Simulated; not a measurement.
# SrTl: the cost of one run

Computed with an electronic-structure code (DFT PBE, scalar-relativistic, plane waves, PAW, unless a step's input says otherwise).

### Step 1. The system as given

Symmetry: Pm-3m, No. 221, cubic system. The conventional cell has a = 4.032 Å, b = 4.032 Å, c = 4.032 Å, α = 90.00°, β = 90.00°, γ = 90.00°. Sr (site symmetry m-3m) has 8 Tl at 3.49 Å as nearest neighbours. Around Tl (site symmetry m-3m) lie 8 Sr at 3.49 Å.

As a file:

```cif
data_structure
_symmetry_space_group_name_H-M 'Pm-3m'
_symmetry_Int_Tables_number 221
_cell_length_a 4.0320
_cell_length_b 4.0320
_cell_length_c 4.0320
_cell_angle_alpha 90.000
_cell_angle_beta 90.000
_cell_angle_gamma 90.000
_cell_volume 65.55
loop_
_atom_site_label
_atom_site_type_symbol
_atom_site_symmetry_multiplicity
_atom_site_Wyckoff_symbol
_atom_site_fract_x
_atom_site_fract_y
_atom_site_fract_z
_atom_site_occupancy
Sr1 Sr 1 a 0.00000 0.00000 0.00000 1
Tl1 Tl 1 b 0.50000 0.50000 0.50000 1
```

The cell is taken as given, not relaxed at this level.

### Step 2. The perfect supercell on the trajectory's mesh

input.yaml

```yaml
crystal:
  lattice:
    - [8.064, 0.0, 0.0]
    - [0.0, -8.064, 0.0]
    - [0.0, 0.0, -8.064]
  atoms:
    - { symbol: Sr, position: [0.0, 0.5, 0.5] }
    - { symbol: Sr, position: [0.0, 0.5, 0.0] }
    - { symbol: Sr, position: [0.0, 0.0, 0.5] }
    - { symbol: Sr, position: [0.0, 0.0, 0.0] }
    - { symbol: Sr, position: [0.5, 0.5, 0.5] }
    - { symbol: Sr, position: [0.5, 0.5, 0.0] }
    - { symbol: Sr, position: [0.5, 0.0, 0.5] }
    - { symbol: Sr, position: [0.5, 0.0, 0.0] }
    - { symbol: Tl, position: [0.25, 0.25, 0.25] }
    - { symbol: Tl, position: [0.25, 0.25, 0.75] }
    - { symbol: Tl, position: [0.25, 0.75, 0.25] }
    - { symbol: Tl, position: [0.25, 0.75, 0.75] }
    - { symbol: Tl, position: [0.75, 0.25, 0.25] }
    - { symbol: Tl, position: [0.75, 0.25, 0.75] }
    - { symbol: Tl, position: [0.75, 0.75, 0.25] }
    - { symbol: Tl, position: [0.75, 0.75, 0.75] }
  symmetry: { detect: false }
basis:
  ecutwfc: 420
kpoints:
  mp_grid: { grid: [2, 2, 2], shift: [0.5, 0.5, 0.5] }
hamiltonian:
  xc: pbe
scf:
  occupations: { method: gaussian, width: 0.1 }
output:
  forces: true
  stress: true
  eigenvalues: true
```

Command:

```bash
> dft run input.yaml --threads 4 --pin off --max-ram 5120MiB --backend cpu --events-out ev --progress --plain --runs-dir out
```

Q: Estimate wall time and peak memory on 4 threads of Arm Neoverse N1, shared host.

About 11 s, with a peak of 1.2 GiB.
